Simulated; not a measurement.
# Cs2HfTe3: what a guessed cell relaxes into, part 2 of 2

Aim: relax a trial structure of Cs2HfTe3 and see where it ends.

DFT PBE, scalar-relativistic, plane waves, PAW. Earlier steps stand in the parts before.

### 4 Relaxation on the finer mesh

The end of the coarse run is made exact in the group found at a tolerance of 0.06 Å and reduced to its primitive cell.

input.yaml reads:

```yaml
crystal:
  lattice:
    - [3.2558996053, 1.8797945136, 7.4482787746]
    - [-3.2558996053, 1.8797945136, 7.4482787746]
    - [0.0, -3.7595890272, 7.4482787746]
  atoms:
    - { symbol: Cs, position: [0.1936003034, 0.1936003034, 0.1936003034] }
    - { symbol: Cs, position: [0.8063996966, 0.8063996966, 0.8063996966] }
    - { symbol: Hf, position: [0.0, 0.0, 0.0] }
    - { symbol: Te, position: [0.5, 0.5, 0.0] }
    - { symbol: Te, position: [0.0, 0.5, 0.5] }
    - { symbol: Te, position: [0.5, 0.0, 0.5] }
basis:
  ecutwfc: 420
kpoints:
  mp_grid: { grid: [6, 6, 6] }
hamiltonian:
  xc: pbe
scf:
  occupations: { method: gaussian, width: 0.1 }
output:
  forces: true
  stress: true
  eigenvalues: true
relax:
  adjacent_minimum: "off"
  f_tol: 0.01
  max_steps: 80
  cell: { stress_tol: 0.05 }
```

Launch:

```console
$ dft run input.yaml --threads 1 --pin off --max-ram 2560MiB --backend cpu --events-out ev --progress --plain --runs-dir out
```

The program printed:

```text
Warning: RAYON_NUM_THREADS=1 ignored (pool sized by the plan → 1); use --threads N
Engine: dft, aarch64-unknown-linux-gnu
Pseudopotentials: kind: paw
Pseudopotential: Cs, paw, valence charge 9, recommended cutoff 420 eV (normal), Cs.paw
Pseudopotential: Hf, paw, valence charge 26, recommended cutoff 420 eV (normal), Hf.paw
Pseudopotential: Te, paw, valence charge 16, recommended cutoff 420 eV (normal), Te.paw
Functional definition: PBE
  parameter kappa = 0.804
  parameter beta = 0.06672455060314922
  exchange = pbe_x(kappa = kappa, mu = beta*pi^2/3)
  correlation = pbe_c(beta = beta)
Crystal: 6 atoms, lattice volume = 273.520 Å³
Basis set: ecut = 420 eV, 5275 PW (Γ), exchange–correlation on 120×120×120 points (8 copies of the dense FFT grid, shifted against one another)
Bands: 56, of which v1, the nominal top of the filled ones, is band 46 counted from 1 (45 counted from 0)
Symmetry: 12 space group operations
Space group: R-3m (ITA 166), of the structure as read, at distance tolerance 6.5e-5 Å
k-points: 32 of 216
Non-local potential: Cs, projectors of the file, l = 0: 3, l = 1: 2, l = 2: 2, l = 3: 2
Non-local potential: Hf, projectors of the file, l = 0: 3, l = 1: 2, l = 2: 2, l = 3: 3
Non-local potential: Te, projectors of the file, l = 0: 2, l = 1: 2, l = 2: 2, l = 3: 2
PAW form: soft (Blöchl's): semilocal exchange-correlation on the pseudo side does not see the compensation charge
PAW one-centre angular grid: Cs, 194 points (default); XC on 64 Gauss nodes
PAW one-centre angular grid: Hf, 590 points (default); XC on 64 Gauss nodes
PAW one-centre angular grid: Te, 590 points (default); XC on 64 Gauss nodes
Initial density: superposition of atomic densities (neutral atoms: chi_scale 0, normalization atom), corrected by the library's trained network
Initial wavefunctions: pseudopotential atomic-orbital guess
Functional: x = pbe(κ = 0.804, μ = 0.2195149727645171), c = pbe(β = 0.06672455060314922)
SCF iter   1: F=—  HF=-48002.931447 eV  |F-HF|=—  |Δ(HF+E_count)|=         —  Δρ=4.95e-3  dr2=2.35e-1  ethr=1.77e-3  ⟨swp⟩=8.1  Hψ=7285  notcnv=0
preconditioner: auto → LDOS  [metal: Δε(μ)=0.060 eV  Ē_g=10.121 eV  σ=0.100 eV  W_gap=0.30  n_scr=58 (ndim 8)  ℏωp=15.9 eV  f_vac=0.166  D(μ)=5.45/eV (n_scr^D=28)  β→1.0]
SCF iter   2: F=—  HF=-48002.899371 eV  |F-HF|=—  |Δ(HF+E_count)|=   3.21e-2  Δρ=1.80e-3  dr2=1.22e-2  ethr=2.55e-4  ⟨swp⟩=2.0  Hψ=2461  notcnv=0  defer=83
SCF iter   3: F=—  HF=-48002.900537 eV  |F-HF|=—  |Δ(HF+E_count)|=   1.17e-3  Δρ=7.68e-4  dr2=1.27e-3  ethr=1.32e-5  ⟨swp⟩=2.0  Hψ=3207  notcnv=0  defer=83
SCF iter   4: F=—  HF=-48002.900271 eV  |F-HF|=—  |Δ(HF+E_count)|=   2.66e-4  Δρ=4.64e-4  dr2=1.33e-3  ethr=1.38e-6  ⟨swp⟩=2.0  Hψ=3194  notcnv=0  defer=83
SCF iter   5: F=—  HF=-48002.899792 eV  |F-HF|=—  |Δ(HF+E_count)|=   4.79e-4  Δρ=1.68e-4  dr2=1.97e-4  ethr=1.38e-6  ⟨swp⟩=2.0  Hψ=3186  notcnv=0  defer=83
SCF iter   6: F=—  HF=-48002.899753 eV  |F-HF|=—  |Δ(HF+E_count)|=   3.93e-5  Δρ=4.84e-5  dr2=1.48e-5  ethr=2.14e-7  ⟨swp⟩=2.0  Hψ=2514  notcnv=0  defer=83
SCF iter   7: F=—  HF=-48002.899647 eV  |F-HF|=—  |Δ(HF+E_count)|=   1.06e-4  Δρ=1.17e-5  dr2=7.39e-7  ethr=1.61e-8  ⟨swp⟩=2.0  Hψ=3279  notcnv=0  defer=83
SCF iter   8: F=-48002.899647 eV  HF=-48002.899647 eV  |F-HF|=5.09e-10  |Δ(HF+E_count)|=   1.92e-8  Δρ=2.61e-6  dr2=3.23e-8  ethr=1.09e-10  ⟨swp⟩=12.4  Hψ=8379  notcnv=0
SCF 1 converged in 8 iterations: F = -48002.899647 eV  dr2 = 3.23e-8
relax step   1: F+E_penalty+E_count = -48002.89964661 eV  Δ(F+E_penalty+E_count) = +0.000e0 eV  max|allowed force component| = 6.695e-3 eV/Å  Δτ_max = 0.0000 Å  P = -0.065 GPa  Ω = 273.520 Å³  (8 SCF iters, dr2 threshold 1.00e-7 eV, accepted)
Crystal: 6 atoms, lattice volume = 272.971 Å³
Initial density: handed on by an earlier stage of this run
Initial wavefunctions: those handed on with the density
iter 1 solved again at ethr=2.87e-6 eV; its pass at ethr=3.10e-3 eV (dr2=2.64e-3 eV) is discarded
SCF iter   1: F=—  HF=-48002.901159 eV  |F-HF|=—  |Δ(HF+E_count)|=         —  Δρ=4.53e-4  dr2=2.55e-3  ethr=2.87e-6  ⟨swp⟩=2.0  Hψ=7784  notcnv=0
preconditioner: auto → LDOS  [metal: Δε(μ)=0.014 eV  Ē_g=10.146 eV  σ=0.100 eV  W_gap=0.08  n_scr=58 (ndim 8)  ℏωp=15.9 eV  f_vac=0.168  D(μ)=4.87/eV (n_scr^D=28)  β→1.0]
SCF iter   2: F=—  HF=-48002.900846 eV  |F-HF|=—  |Δ(HF+E_count)|=   3.12e-4  Δρ=1.12e-4  dr2=3.35e-5  ethr=2.77e-6  ⟨swp⟩=2.0  Hψ=2053  notcnv=0
SCF iter   3: F=—  HF=-48002.900739 eV  |F-HF|=—  |Δ(HF+E_count)|=   1.07e-4  Δρ=5.94e-5  dr2=2.73e-5  ethr=3.64e-8  ⟨swp⟩=2.0  Hψ=3283  notcnv=0
SCF iter   4: F=—  HF=-48002.900734 eV  |F-HF|=—  |Δ(HF+E_count)|=   4.72e-6  Δρ=2.13e-5  dr2=1.01e-6  ethr=2.97e-8  ⟨swp⟩=2.0  Hψ=3270  notcnv=0
SCF iter   5: F=—  HF=-48002.900734 eV  |F-HF|=—  |Δ(HF+E_count)|=   3.53e-7  Δρ=1.07e-5  dr2=6.55e-7  ethr=1.10e-9  ⟨swp⟩=2.0  Hψ=3273  notcnv=0
SCF iter   6: F=-48002.900734 eV  HF=-48002.900734 eV  |F-HF|=3.21e-8  |Δ(HF+E_count)|=   2.22e-7  Δρ=2.86e-6  dr2=4.83e-8  ethr=6.72e-11  ⟨swp⟩=5.5  Hψ=8417  notcnv=0
SCF 2 converged in 6 iterations: F = -48002.900734 eV  dr2 = 4.83e-8
relax step   2: F+E_penalty+E_count = -48002.90073389 eV  Δ(F+E_penalty+E_count) = -1.087e-3 eV  max|allowed force component| = 5.100e-3 eV/Å  Δτ_max = 0.0017 Å  P = +0.005 GPa  Ω = 272.971 Å³  energy of the carried Pulay correction = +4.533e-5 eV  (6 SCF iters, dr2 threshold 6.18e-8 eV, accepted)
Crystal: 6 atoms, lattice volume = 273.292 Å³
Basis set: ecut = 420 eV, 5293 PW (Γ), exchange–correlation on 120×120×120 points (8 copies of the dense FFT grid, shifted against one another)
iter 1 solved again at ethr=8.82e-8 eV; its pass at ethr=3.10e-3 eV (dr2=8.11e-5 eV) is discarded
SCF iter   1: F=—  HF=-48002.901225 eV  |F-HF|=—  |Δ(HF+E_count)|=         —  Δρ=1.36e-4  dr2=7.55e-5  ethr=8.82e-8  ⟨swp⟩=3.1  Hψ=8988  notcnv=0
preconditioner: auto → LDOS  [metal: Δε(μ)=0.016 eV  Ē_g=10.149 eV  σ=0.100 eV  W_gap=0.09  n_scr=58 (ndim 8)  ℏωp=15.9 eV  f_vac=0.168  D(μ)=4.72/eV (n_scr^D=22)  β→1.0]
SCF iter   2: F=—  HF=-48002.901213 eV  |F-HF|=—  |Δ(HF+E_count)|=   1.20e-5  Δρ=5.15e-5  dr2=1.20e-5  ethr=8.21e-8  ⟨swp⟩=2.5  Hψ=2688  notcnv=0
SCF iter   3: F=—  HF=-48002.901108 eV  |F-HF|=—  |Δ(HF+E_count)|=   1.05e-4  Δρ=1.55e-5  dr2=1.27e-6  ethr=1.30e-8  ⟨swp⟩=2.0  Hψ=2772  notcnv=0
SCF iter   4: F=—  HF=-48002.901108 eV  |F-HF|=—  |Δ(HF+E_count)|=   1.90e-7  Δρ=6.80e-6  dr2=1.82e-7  ethr=1.38e-9  ⟨swp⟩=2.0  Hψ=2723  notcnv=0
SCF iter   5: F=—  HF=-48002.901108 eV  |F-HF|=—  |Δ(HF+E_count)|=   3.32e-8  Δρ=3.14e-6  dr2=7.23e-8  ethr=1.97e-10  ⟨swp⟩=2.0  Hψ=3260  notcnv=0
SCF iter   6: F=-48002.901108 eV  HF=-48002.901108 eV  |F-HF|=7.64e-10  |Δ(HF+E_count)|=   1.81e-8  Δρ=9.76e-7  dr2=2.99e-9  ethr=1.44e-11  ⟨swp⟩=3.7  Hψ=7194  notcnv=0
SCF 3 converged in 6 iterations: F = -48002.901108 eV  dr2 = 2.99e-9
relax step   3: F+E_penalty+E_count = -48002.90110789 eV  Δ(F+E_penalty+E_count) = -3.740e-4 eV  max|allowed force component| = 1.039e-2 eV/Å  Δτ_max = 0.0071 Å  P = +0.021 GPa  Ω = 273.292 Å³  energy of the carried Pulay correction = +2.603e-5 eV  (6 SCF iters, dr2 threshold 1.32e-8 eV, accepted)
Crystal: 6 atoms, lattice volume = 274.419 Å³
Basis set: ecut = 420 eV, 5311 PW (Γ), exchange–correlation on 120×120×120 points (8 copies of the dense FFT grid, shifted against one another)
iter 1 solved again at ethr=3.06e-6 eV; its pass at ethr=3.10e-3 eV (dr2=2.81e-3 eV) is discarded
SCF iter   1: F=—  HF=-48002.901869 eV  |F-HF|=—  |Δ(HF+E_count)|=         —  Δρ=4.84e-4  dr2=2.86e-3  ethr=3.06e-6  ⟨swp⟩=2.6  Hψ=8065  notcnv=0
preconditioner: auto → LDOS  [metal: Δε(μ)=0.041 eV  Ē_g=10.155 eV  σ=0.100 eV  W_gap=0.22  n_scr=58 (ndim 8)  ℏωp=15.9 eV  f_vac=0.170  D(μ)=4.52/eV (n_scr^D=22)  β→1.0]
SCF iter   2: F=—  HF=-48002.901488 eV  |F-HF|=—  |Δ(HF+E_count)|=   3.82e-4  Δρ=1.61e-4  dr2=1.61e-4  ethr=3.06e-6  ⟨swp⟩=2.0  Hψ=2288  notcnv=0
SCF iter   3: F=—  HF=-48002.901460 eV  |F-HF|=—  |Δ(HF+E_count)|=   2.75e-5  Δρ=4.91e-5  dr2=1.84e-5  ethr=1.74e-7  ⟨swp⟩=2.0  Hψ=2663  notcnv=0
SCF iter   4: F=—  HF=-48002.901454 eV  |F-HF|=—  |Δ(HF+E_count)|=   6.02e-6  Δρ=1.31e-5  dr2=7.20e-7  ethr=2.00e-8  ⟨swp⟩=2.0  Hψ=2597  notcnv=0
SCF iter   5: F=—  HF=-48002.901349 eV  |F-HF|=—  |Δ(HF+E_count)|=   1.05e-4  Δρ=7.91e-6  dr2=3.03e-7  ethr=7.82e-10  ⟨swp⟩=2.0  Hψ=3272  notcnv=0
SCF iter   6: F=—  HF=-48002.901349 eV  |F-HF|=—  |Δ(HF+E_count)|=   1.58e-7  Δρ=1.97e-6  dr2=1.42e-8  ethr=3.29e-10  ⟨swp⟩=2.0  Hψ=3275  notcnv=0
SCF iter   7: F=-48002.901349 eV  HF=-48002.901349 eV  |F-HF|=3.83e-9  |Δ(HF+E_count)|=   4.02e-9  Δρ=8.11e-7  dr2=4.41e-9  ethr=7.33e-12  ⟨swp⟩=6.6  Hψ=7125  notcnv=0
SCF 4 converged in 7 iterations: F = -48002.901349 eV  dr2 = 4.41e-9
relax step   4: F+E_penalty+E_count = -48002.90134913 eV  Δ(F+E_penalty+E_count) = -2.412e-4 eV  max|allowed force component| = 3.482e-3 eV/Å  Δτ_max = 0.0150 Å  P = -0.002 GPa  Ω = 274.419 Å³  energy of the carried Pulay correction = -5.270e-5 eV  (7 SCF iters, dr2 threshold 6.75e-9 eV, accepted)
Initial wavefunctions: pseudopotential atomic-orbital guess (no wavefunctions were taken with the density)
iter 1 solved again at ethr=3.61e-7 eV; its pass at ethr=3.10e-3 eV (dr2=3.32e-4 eV) is discarded
SCF iter   1: F=—  HF=-48002.900498 eV  |F-HF|=—  |Δ(HF+E_count)|=         —  Δρ=6.23e-5  dr2=2.70e-7  ethr=3.61e-7  ⟨swp⟩=3.9  Hψ=12257  notcnv=0
eigensolver tolerance schedule: the retry pair's looser diagonalisation over-reported the residual by 1228.12 of it (diagonalisation noise at 0.17 of the residual, at the tolerance the schedule requests for it); recorded, not acted on — ethr = c·dr2/N_el stays at c = 1.0e-1
preconditioner: auto → LDOS  [metal: Δε(μ)=0.016 eV  Ē_g=10.146 eV  σ=0.100 eV  W_gap=0.09  n_scr=58 (ndim 8)  ℏωp=15.9 eV  f_vac=0.170  D(μ)=4.76/eV (n_scr^D=22)  β→1.0]
SCF iter   2: F=—  HF=-48002.901402 eV  |F-HF|=—  |Δ(HF+E_count)|=   9.04e-4  Δρ=2.55e-6  dr2=2.83e-8  ethr=2.93e-10  ⟨swp⟩=3.2  Hψ=3832  notcnv=0
SCF iter   3: F=—  HF=-48002.901402 eV  |F-HF|=—  |Δ(HF+E_count)|=   8.63e-8  Δρ=1.87e-6  dr2=1.11e-8  ethr=3.08e-11  ⟨swp⟩=2.8  Hψ=3356  notcnv=0
SCF iter   4: F=—  HF=-48002.901402 eV  |F-HF|=—  |Δ(HF+E_count)|=   1.02e-7  Δρ=4.18e-7  dr2=9.72e-10  ethr=1.21e-11  ⟨swp⟩=2.1  Hψ=3286  notcnv=0
SCF iter   5: F=—  HF=-48002.901402 eV  |F-HF|=—  |Δ(HF+E_count)|=   4.23e-9  Δρ=2.18e-7  dr2=2.74e-10  ethr=1.06e-12  ⟨swp⟩=3.4  Hψ=3799  notcnv=0
SCF iter   6: F=-48002.901402 eV  HF=-48002.901402 eV  |F-HF|=2.91e-11  |Δ(HF+E_count)|=  4.51e-10  Δρ=5.44e-8  dr2=1.73e-11  ethr=1.00e-12  ⟨swp⟩=5.8  Hψ=7851  notcnv=0
SCF 5 converged in 6 iterations: F = -48002.901402 eV  dr2 = 1.73e-11
relax step   5: F+E_penalty+E_count = -48002.90140245 eV  Δ(F+E_penalty+E_count) = -5.332e-5 eV  max|allowed force component| = 3.478e-3 eV/Å  Δτ_max = 0.0000 Å  P = -0.002 GPa  Ω = 274.419 Å³  stress off target by 5.35e-3 GPa  SCF on the basis re-selected at this cell (its energy is not comparable with the rows above)  (6 SCF iters)
basis re-selected at this cell: Δ(F+E_penalty+E_count) = -5.332e-5 eV, ΔP = -0.000 GPa vs the last step (what re-selecting the basis moved, of the pressure what is left beyond the Pulay correction that the steps carried, after the strain that the cell walked since its last selection, with what the two solves' SCF thresholds leave and, on support functions, any second-order correction that the steps lacked; it is no measure of the basis error at this ecutwfc). This SCF's stress stands 5.35e-3 GPa from its target on what of the cell is left free (relax.cell.stress_tol is 5.00e-2 GPa) and its largest allowed force component is 3.48e-3 eV/Å (relax.f_tol is 1.00e-2 eV/Å): within both
SCF converged after 6 iterations
Free energy (F): -48002.901402 eV
Harris-Foulkes:  -48002.901402 eV  (|F-HF|=2.91e-11)
Internal energy: -48002.877595 eV  (E = F + TS)
E sigma→0 (E₀):  -48002.889499 eV
Entropy (-TS):   -0.023808 eV (-3.968 meV/atom)
Fermi energy:    7.551113 eV
--- Per-component energies (eV) ---
  E_band       = -1282.493539
  E_kinetic    = 1245.753151
  E_local      = -16309.223049  (includes V_loc(G=0)·N_el)
  E_nonlocal   = -2115.652166
  E_hartree    = 8240.061364
  E_xc         = -1019.657740
  E_vxc        = -828.891602  (∫ρ·V_xc dr)
  E_paw        = -31045.909230  (= ΣΔE_a)
  E_vpaw       = 245.397633  (= ΣTr[D̂ρ^β])
  E_aug_tail   = -0.000588  (compensation charges beyond the density's cutoff)
  E_ewald      = -6998.249338
  E_smearing   = -0.023808  (= −TS)
  E_closure    = 0.000000  (closes the sum)
  Σ components = -48002.901402   (vs F -48002.901402, Δ=0.00e0)
--- Forces (eV/Å), atoms counted from 1 ---
  atom   1  Cs     0.00000000     0.00000000     0.00347820
  atom   2  Cs    -0.00000000    -0.00000000    -0.00347820
  atom   3  Hf    -0.00000000     0.00000000    -0.00000000
  atom   4  Te     0.00000000     0.00000000     0.00000000
  atom   5  Te     0.00000000    -0.00000000    -0.00000000
  atom   6  Te     0.00000000     0.00000000    -0.00000000
  max |Σ_I F_I| component: 4.34e-19 eV/Å
--- Stress (GPa, compression-positive) ---
       -0.005216      -0.000000      -0.000000
       -0.000000      -0.005216      -0.000000
       -0.000000      -0.000000       0.005351
  P = ⅓ Tr σ = -0.0017 GPa (-0.017 kbar)
--- Band table (eV; the first three rows and the last of 32) ---
  k-point 0: bands = ["-56.3378", "-29.8485", "-29.8375", "-29.8375", "-29.8055", "-29.8055", "-29.7813", "-29.7607", "-29.7449", "-29.7449", "-29.6915", "-29.6882", "-29.6882", "-29.6820", "-29.6757", "-29.6757", "-24.9670", "-24.9670", "-24.7499", "-16.1951", "-16.0325", "-6.3366", "-6.3366", "-6.3149", "-6.3149", "-6.3136", "-6.3113", "-6.2988", "-5.5656", "-3.5093", "-3.5093", "-2.9991", "-2.9008", "-2.9008", "-2.7606", "-2.7606", "-2.7289", "1.6486", "2.8341", "2.8341", "3.8603", "5.7538", "5.7538", "5.8848", "7.3200", "7.5052", "7.5052", "8.0274", "8.0636", "8.0636", "8.3737", "8.9905", "9.3742", "9.3742", "9.4452", "9.4452"]
  k-point 1: bands = ["-56.3378", "-29.8465", "-29.8368", "-29.8341", "-29.8080", "-29.8058", "-29.7842", "-29.7597", "-29.7458", "-29.7448", "-29.6908", "-29.6883", "-29.6879", "-29.6824", "-29.6769", "-29.6760", "-24.9669", "-24.9666", "-24.7499", "-16.1856", "-16.0423", "-6.3366", "-6.3366", "-6.3154", "-6.3149", "-6.3139", "-6.3112", "-6.2988", "-5.4632", "-3.5731", "-3.4982", "-3.2446", "-3.0184", "-2.9022", "-2.7722", "-2.6558", "-2.6338", "1.9813", "2.6499", "3.0183", "3.8922", "5.4905", "5.6748", "6.2408", "6.7415", "7.6129", "7.6598", "7.6855", "8.2076", "8.3097", "8.5517", "8.9063", "9.1498", "9.3533", "9.5000", "9.5384"]
  k-point 2: bands = ["-56.3378", "-29.8427", "-29.8331", "-29.8251", "-29.8150", "-29.8076", "-29.7911", "-29.7573", "-29.7481", "-29.7447", "-29.6888", "-29.6884", "-29.6871", "-29.6833", "-29.6799", "-29.6764", "-24.9666", "-24.9659", "-24.7499", "-16.1612", "-16.0674", "-6.3366", "-6.3366", "-6.3162", "-6.3153", "-6.3143", "-6.3111", "-6.2987", "-5.1805", "-3.9753", "-3.4668", "-3.3457", "-3.1608", "-3.0355", "-2.6884", "-2.5772", "-2.5481", "1.9852", "3.3038", "3.5458", "3.9876", "5.0593", "5.5133", "5.5565", "6.4797", "7.0318", "7.8654", "7.9466", "7.9912", "8.4770", "8.6790", "8.8033", "9.3096", "9.6728", "9.7216", "10.0980"]
  k-point 31: bands = ["-56.3378", "-29.8486", "-29.8375", "-29.8375", "-29.8055", "-29.8055", "-29.7813", "-29.7607", "-29.7449", "-29.7449", "-29.6915", "-29.6882", "-29.6882", "-29.6820", "-29.6757", "-29.6757", "-24.9670", "-24.9670", "-24.7499", "-16.1948", "-16.0328", "-6.3366", "-6.3366", "-6.3149", "-6.3149", "-6.3136", "-6.3113", "-6.2988", "-5.5847", "-3.3725", "-3.3725", "-3.2297", "-3.2297", "-2.9415", "-2.7277", "-2.5600", "-2.5600", "1.6642", "2.8591", "2.8591", "3.4929", "5.6891", "5.6891", "5.9383", "7.2791", "7.2791", "7.8501", "8.0293", "8.0665", "8.0665", "8.2253", "9.3128", "9.3128", "9.7356", "9.7356", "10.1063"]
--- Relaxed structure (4 steps of the walk, 4 accepted, 1 SCFs on fresh bases) ---
  F+E_penalty+E_count = -48002.90140245 eV   max|allowed force component| = 3.478e-3 eV/Å   (the final SCF, on the basis selected at the relaxed cell)
  cell:  # Å, volume = 274.4189 Å³
    - [3.2458441750685605, 1.8739890082234123, 7.51913701163125]
    - [-3.2458441750685605, 1.8739890082234123, 7.51913701163125]
    - [2.0772913591906458e-35, -3.747978016446824, 7.51913701163125]
  atoms:
    - { symbol: Cs, position: [0.1946674148871375, 0.1946674148871375, 0.1946674148871375] }
    - { symbol: Cs, position: [0.805332585112863, 0.805332585112863, 0.805332585112863] }
    - { symbol: Hf, position: [-1.617379151606961e-21, -1.6173791516069481e-21, -1.6173791516069588e-21] }
    - { symbol: Te, position: [0.5000000000000001, 0.5000000000000001, 5.551115123125783e-17] }
    - { symbol: Te, position: [1.1102230246251565e-16, 0.5000000000000001, 0.5000000000000001] }
    - { symbol: Te, position: [0.5000000000000001, 1.1102230246251565e-16, 0.5000000000000001] }
```

Wall time 2.4 min (1 thread of Arm Neoverse V2, shared host); peak memory 0.82 GiB.

Step by step:

```
step  energy from step 1 (eV/cell)  largest force component (eV/Å)  pressure (GPa)  volume (Å³)
   1                        0.0000                          0.0067           -0.07       273.52
   2                       -0.0011                          0.0051            0.00       272.97
   3                       -0.0015                          0.0104            0.02       273.29
   4                       -0.0017                          0.0035            0.00       274.42
   5                       -0.0018                          0.0035            0.00       274.42
```

Step 1 is the start. Step 5 repeats the geometry before it on a plane-wave basis chosen anew for that cell, so its energy need not be comparable with the rows above.

Lengths and angles in the start's conventional setting:

|  | before | after | change |
| --- | --- | --- | --- |
| a (Å) | 6.512 | 6.492 | -0.3 % |
| b (Å) | 6.512 | 6.492 | -0.3 % |
| c (Å) | 22.345 | 22.557 | +1.0 % |
| volume (Å³/atom) | 45.59 | 45.74 | +0.3 % |
| shortest distance (Å) | 3.256 | 3.246 | -0.3 % |
| space group (0.01 Å) | R-3m | R-3m | same |

Forces and stress were held to the start's 12 operations: a distortion of lower symmetry was not tested.

### 5 What came out

This closing draws on all 2 parts. Changes of volume or cell count from the first structure of part 1.

```
                              quantity                                                                        value
symmetry at the end (tolerance 0.05 Å)                                                   space group R-3m (No. 166)
                     conventional cell  a = 6.492 Å, b = 6.492 Å, c = 22.557 Å, α = 90.00°, β = 90.00°, γ = 120.00°
                                volume                                                                45.74 Å³/atom
              energy over the elements                                                                -0.02 eV/atom
                       gap on the mesh                                                                 none (metal)
```

The space group R-3m (No. 166) is kept, and the volume per atom grows by 79.2 % from the first guess. The formation energy of this structure is too near zero to say whether it is bound against the elements. No finished test with a distortion of lower symmetry is shown, so the end may be a saddle point. Spin-orbit coupling is left out for Hf, Te. Where forces pass 15 eV/Å atoms stand far too close, the PAW spheres overlap strongly and those numbers are rough.
